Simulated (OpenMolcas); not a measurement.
# InSiH3OF (SMILES [F][In][O][SiH3]): a chain of runs, part 2 of 3

OpenMolcas 26.06. The steps go on from the part before.

## (5) An energy scan at SC-NEVPT2(3,3)/ANO-R1 (sfX2C, RICD fitting, pt2 variant SC-NEVPT2) (run 4)

The input, step4.input:

```
* FH3InOSi NEVPT2
>>> COPY $CurrDir/step2.RasOrb $Project.RasOrb
>>> ForEach K in (1, 2, 3, 4, 5, 6, 7, 8, 9)

&GATEWAY
 Coord
 $CurrDir/point$K.xyz
 Basis
 ANO-R1
 Group
 NoSym
 RICD

&SEWARD

&RASSCF
 FileOrb
 $Project.RasOrb
 Spin
 2
 Nactel
 3 0 0
 Inactive
 40
 Ras2
 3
 OrbListing
 Nothing

&CASPT2
 SC-NEVPT2
 Frozen
 25
>>> EndDo
```

The run is started by

```
$ export MOLCAS_MEM=1860
$ pymolcas step4.input > step4.log
```

Log:

```text
--- Start Module: gateway ---

                                              &GATEWAY

                       available to each process: 1.9 GB of memory, 1 thread

++    Symmetry information:
      ---------------------

                    Character Table for C1

                             E
                    a        1  x, y, xy, Rz, z, xz, Ry, yz, Rx, I
--

++    Basis set information:
      ----------------------

      Basis set label: F.ANO-R...3S2P1D.

      Electronic valence basis set:
      ------------------
      Associated Effective Charge   9.000000 au
      Associated Actual Charge      9.000000 au
      Nuclear Model: Finite nucleus - Gaussian distribution
        Gaussian exponent, Xi/bohr**(-2):  5.35469E+08

      Shell  nPrim  nBasis  Cartesian Spherical Contaminant
         s      13       3        X
         p       8       2        X
         d       4       1                 X

      Basis set label: IN.ANO-R...6S5P3D1F.

      Electronic valence basis set:
      ------------------
      Associated Effective Charge  49.000000 au
      Associated Actual Charge     49.000000 au
      Nuclear Model: Finite nucleus - Gaussian distribution
        Gaussian exponent, Xi/bohr**(-2):  1.95486E+08

      Shell  nPrim  nBasis  Cartesian Spherical Contaminant
         s      23       6        X
         p      18       5        X
         d      12       3                 X
         f       6       1                 X

      Basis set label: O.ANO-R...3S2P1D.

      Electronic valence basis set:
      ------------------
      Associated Effective Charge   8.000000 au
      Associated Actual Charge      8.000000 au
      Nuclear Model: Finite nucleus - Gaussian distribution
        Gaussian exponent, Xi/bohr**(-2):  5.86314E+08

      Shell  nPrim  nBasis  Cartesian Spherical Contaminant
         s      13       3        X
         p       8       2        X
         d       4       1                 X

      Basis set label: SI.ANO-R...4S3P1D.

      Electronic valence basis set:
      ------------------
      Associated Effective Charge  14.000000 au
      Associated Actual Charge     14.000000 au
      Nuclear Model: Finite nucleus - Gaussian distribution
        Gaussian exponent, Xi/bohr**(-2):  4.34677E+08

      Shell  nPrim  nBasis  Cartesian Spherical Contaminant
         s      16       4        X
         p      11       3        X
         d       7       1                 X

      Basis set label: H.ANO-R...2S1P.

      Electronic valence basis set:
      ------------------
      Associated Effective Charge   1.000000 au
      Associated Actual Charge      1.000000 au
      Nuclear Model: Finite nucleus - Gaussian distribution
        Gaussian exponent, Xi/bohr**(-2):  2.12482E+09

      Shell  nPrim  nBasis  Cartesian Spherical Contaminant
         s       7       2        X
         p       4       1        X
--

++    Molecular structure info:
      -------------------------

                    ************************************************
                    **** Cartesian Coordinates / bohr, angstrom ****
                    ************************************************

     Center  Label                x              y              z                     x              y              z
        1      F1              -0.127492      -4.359324       3.535203             -0.067466      -2.306855       1.870749
        2      IN2             -1.313673      -3.983080       0.041478             -0.695166      -2.107755       0.021949
        3      O3              -0.773590      -0.606706      -1.509799             -0.409366      -0.321055      -0.798951
        4      SI4              0.353001       1.792783      -0.654223              0.186800       0.948700      -0.346200
        5      H5               0.143430       3.660400      -2.745205              0.075900       1.937000      -1.452700
        6      H6              -0.979256       2.813424       1.607212             -0.518200       1.488800       0.850500
        7      H7               3.071750       1.479656       0.009638              1.625500       0.783000       0.005100

                    ***************************************
                    *    InterNuclear Distances / bohr    *
                    ***************************************

               1 F1            2 IN2           3 O3            4 SI4           5 H5            6 H6
    1 F1       0.000000
    2 IN2      3.708734        0.000000
    3 O3       6.320730        3.754737        0.000000
    4 SI4      7.458592        6.051644        2.785456        0.000000
    5 H5      10.189843        8.265079        4.536005        2.811426        0.000000
    6 H6       7.476026        6.982537        4.631991        2.816151        4.573984        0.000000
    7 H7       7.533820        7.005314        4.631223        2.816089        4.573823        4.554320

               7 H7
    7 H7       0.000000

                    *******************************************
                    *    InterNuclear Distances / angstrom    *
                    *******************************************

[... 152 lines left out ...]
                                         RASSCF iterations: Energy and convergence statistics
[... 23 lines left out ...]
      conf/sym  111     Coeff  Weight
[... 24 lines left out ...]
      Final state energy(ies):
[... 125 lines left out ...]
      Spin density orbitals for root   1 are written to the SPDORB.1 file
[... 93 lines left out ...]
      Reference energy:       -6344.1514416320
[... 16 lines left out ...]
      Total energy:           -6344.9820027899
[... 311 lines left out ...]
      Convergence after 17 iterations
[... 16 lines left out ...]
      Natural orbitals and occupation numbers for root  1
[... 23 lines left out ...]
::    RASSCF root number  1 Total energy:  -6344.17140401
[... 134 lines left out ...]
 ###    WARNING: User changed nr of frozen orbitals.                         ###
[... 84 lines left out ...]
      Total energy:           -6345.0052874186
[... 15 lines left out ...]
      Reference weight:           0.82826
[... 317 lines left out ...]
      Note: transformation to natural orbitals
[... 12 lines left out ...]
      *                                                    Final results                                                     *
[... 20 lines left out ...]
      Von Neumann Entropy (Root   1) =  0.58642
[... 179 lines left out ...]
      Imaginary shift                            0.00
[... 40 lines left out ...]
      Reference weight:           0.82360
[... 27 lines left out ...]
::    SC-NEVPT2 Root  1     Total energy:  -6344.99078563
[... 306 lines left out ...]
      printout of CI-coefficients larger than  0.05 for root  1
[... 12 lines left out ...]
++    Final optimization conditions:
[... 46 lines left out ...]
      Dipole Moment (debye):
[... 168 lines left out ...]
 Compute H0 matrices for state    1
[... 29 lines left out ...]
  FINAL SC-NEVPT2 RESULT:
[... 237 lines left out ...]
      Nuclear repulsion energy =  403.38935461
[... 90 lines left out ...]
      energy=   -6344.058927
[... 16 lines left out ...]
      RASSCF energy for state  1                  -6344.05892722
[... 134 lines left out ...]
      Natural orbitals for root   1 are written to the RASORB.1 file
[... 92 lines left out ...]
  FINAL PC-NEVPT2 RESULT:
[... 15 lines left out ...]
      Reference energy:       -6344.0589272212
[... 303 lines left out ...]
                                         RASSCF iterations: Energy and convergence statistics
[... 23 lines left out ...]
      conf/sym  111     Coeff  Weight
[... 28 lines left out ...]
      Final state energy(ies):
[... 125 lines left out ...]
      Spin density orbitals for root   1 are written to the SPDORB.1 file
[... 93 lines left out ...]
      Reference energy:       -6344.0172501827
[... 16 lines left out ...]
      Total energy:           -6344.8295981589
[... 311 lines left out ...]
      Convergence after 15 iterations
[... 20 lines left out ...]
      Natural orbitals and occupation numbers for root  1
[... 23 lines left out ...]
::    RASSCF root number  1 Total energy:  -6344.00338950
[... 134 lines left out ...]
 ###    WARNING: User changed nr of frozen orbitals.                         ###
[... 84 lines left out ...]
      Total energy:           -6344.8052393496
[... 15 lines left out ...]
      Reference weight:           0.82728
[... 317 lines left out ...]
      Note: transformation to natural orbitals
[... 12 lines left out ...]
      *                                                    Final results                                                     *
[... 20 lines left out ...]
      Von Neumann Entropy (Root   1) =  1.29425
[... 179 lines left out ...]
      Imaginary shift                            0.00
[... 40 lines left out ...]
      Reference weight:           0.82816
[... 27 lines left out ...]
::    SC-NEVPT2 Root  1     Total energy:  -6344.80212715
[... 306 lines left out ...]
      printout of CI-coefficients larger than  0.05 for root  1
[... 12 lines left out ...]
++    Final optimization conditions:
[... 46 lines left out ...]
      Dipole Moment (debye):
[... 73 lines left out ...]
      NBO located      1.000 non-bonded electrons on atom IN2
      NBO located      1.000 non-bonded electrons on atom IN2
      NBO located      1.000 non-bonded electrons on atom IN2
      NBO located      1.000 non-bonded electrons on atom IN2
      NBO located      1.000 non-bonded electrons on atom IN2
      NBO located      1.000 non-bonded electrons on atom IN2
      NBO located      1.000 non-bonded electrons on atom O3
      NBO located      0.978 non-bonded electrons on atom SI4
      NBO located      1.000 non-bonded electrons on atom SI4
      NBO located      1.000 non-bonded electrons on atom SI4
      NBO located      0.992 non-bonded electrons on atom SI4
      NBO located      0.991 non-bonded electrons on atom SI4
      The remaining    8.377 electrons are to be considered as diffuse
--

--

      Average orbitals are written to the RASORB file
      Natural orbitals for root   1 are written to the RASORB.1 file
      Spin density orbitals for root   1 are written to the SPDORB.1 file

--- Stop Module: rasscf /rc=_RC_ALL_IS_WELL_ ---
--- Module rasscf spent 6 seconds ---

--- Start Module: caspt2 ---

                                              &CASPT2

                       available to each process: 1.9 GB of memory, 1 thread

 ###############################################################################
 ###    WARNING: User changed nr of frozen orbitals.                         ###
 ###############################################################################

++    Wave function specifications:
      -----------------------------

      Number of closed shell electrons          30
      Number of electrons in active shells       3
      Max number of holes in RAS1 space          0
      Max number of electrons in RAS3 space      0
      Number of inactive orbitals               15
      Number of active orbitals                  3
      Number of secondary orbitals              61
      Spin quantum number                      0.5
      State symmetry                             1
      Number of CSFs                             8
      Number of CASSCF root(s) available         1
      NEVPT2 state passed to geometry opt.       1
      A file JOBMIX will be created
      This is a CASSCF or RASSCF reference function
--

++    Orbital specifications:
      -----------------------

      Symmetry species                           1
                                                 a
      Frozen orbitals                           25
      Inactive orbitals                         15
      Active orbitals                            3
      Secondary orbitals                        61
      Deleted orbitals                           0
      Number of basis functions                104
--

++    NEVPT2 specifications:
      ----------------------

      Type of calculation                        SS-NEVPT2
      Internal contraction for energies          partially and strongly contracted
                                                 (PC-NEVPT2 and SC-NEVPT2)
      Denominator threshold for SC-NEVPT2        1.00E-09
      Fock operator                              state-specific
      0th-order Hamiltonian                      DYALL
      IPEA shift                                 0.00
      Real shift                                 0.00
      Imaginary shift                            0.00
      The input orbitals will be transformed to quasi-canonical
--

--------------------------------------------------------------------------------
 Estimated memory requirements:
  POLY3 :                   250248
  RHS:                      728804
  SIGMA :                   703840
  PRPCTL:                        0
 Available workspace:    232484808

++ NEVPT2 computation for group   1

********************************************************************************
 Multi-State initialization phase begins for group   1
--------------------------------------------------------------------------------
********************************************************************************
 Compute H0 matrices for state    1
--------------------------------------------------------------------------------
--------------------------------------------------------------------------------
 H0 matrices have been computed.

********************************************************************************
  NEVPT2 EQUATION SOLUTION
--------------------------------------------------------------------------------

  Total nr of NEVPT2 parameters:
   Before reduction:      664083
   After  reduction:      654852

 Variance of |WF0>:       3.8499070286
-----------------------------------------------------------------------------------------------------------------------------

  FINAL PC-NEVPT2 RESULT:

      Reference energy:       -6344.0034149239
      E2 (Non-variational):      -0.7980393893
      E2 (Variational):          -0.7980393893
      Total energy:           -6344.8014543132
      Residual norm:              0.0000000000
      Reference weight:           0.82846

      Contributions to the PC-NEVPT2 correlation energy
      Active & Virtual Only:         -0.0013024923
      One Inactive Excited:          -0.0999310333
      Two Inactive Excited:          -0.6968058638

  FINAL SC-NEVPT2 RESULT:

      Reference energy:       -6344.0034149239
      E2 (Non-variational):      -0.7978991680
      E2 (Variational):          -0.7978991680
      Total energy:           -6344.8013140919
      Residual norm:              0.0000000000
      Reference weight:           0.82873

      Contributions to the SC-NEVPT2 correlation energy
      Active & Virtual only:         -0.0013023282
      One Inactive Excited:          -0.0998027138
      Two Inactive Excited:          -0.6967941260

   (Skip denominator check etc. with SC-NEVPT2 wavefunction)

   (Skipping property calculation,
    use PROP keyword to activate)
--

  Total SC-NEVPT2 energies:
::    SC-NEVPT2 Root  1     Total energy:  -6344.80131409

  A NEW JOBIPH FILE NAMED 'JOBMIX' IS PREPARED.
********************************************************************************
--- Stop Module: caspt2 /rc=_RC_ALL_IS_WELL_ ---
--- Module caspt2 spent 1 second ---

>>> END FOREACH

.##################.
.# Happy landing! #.
.##################.

    Timing: Wall=213.13 User=201.01 System=11.97
```

Run time: 3.6 min. Hardware: 1 thread of Intel Xeon Platinum 8375C at 2.90GHz (Ice Lake), shared host; peak memory 0.28 GiB.

The scan, from its lowest point:

| Si4–O3 (Å) | energy (kJ/mol) |
| --- | --- |
| 1.474 | 58.7 |
| 1.637 | 0.0 |
| 1.801 | 35.7 |
| 2.047 | 149.5 |
| 2.374 | 308.3 |
| 2.783 | 458.9 |
| 3.275 | 523.4 |
| 3.929 | 531.0 |
| 4.912 | 533.1 |

(Part 2 of 3 ends here.)
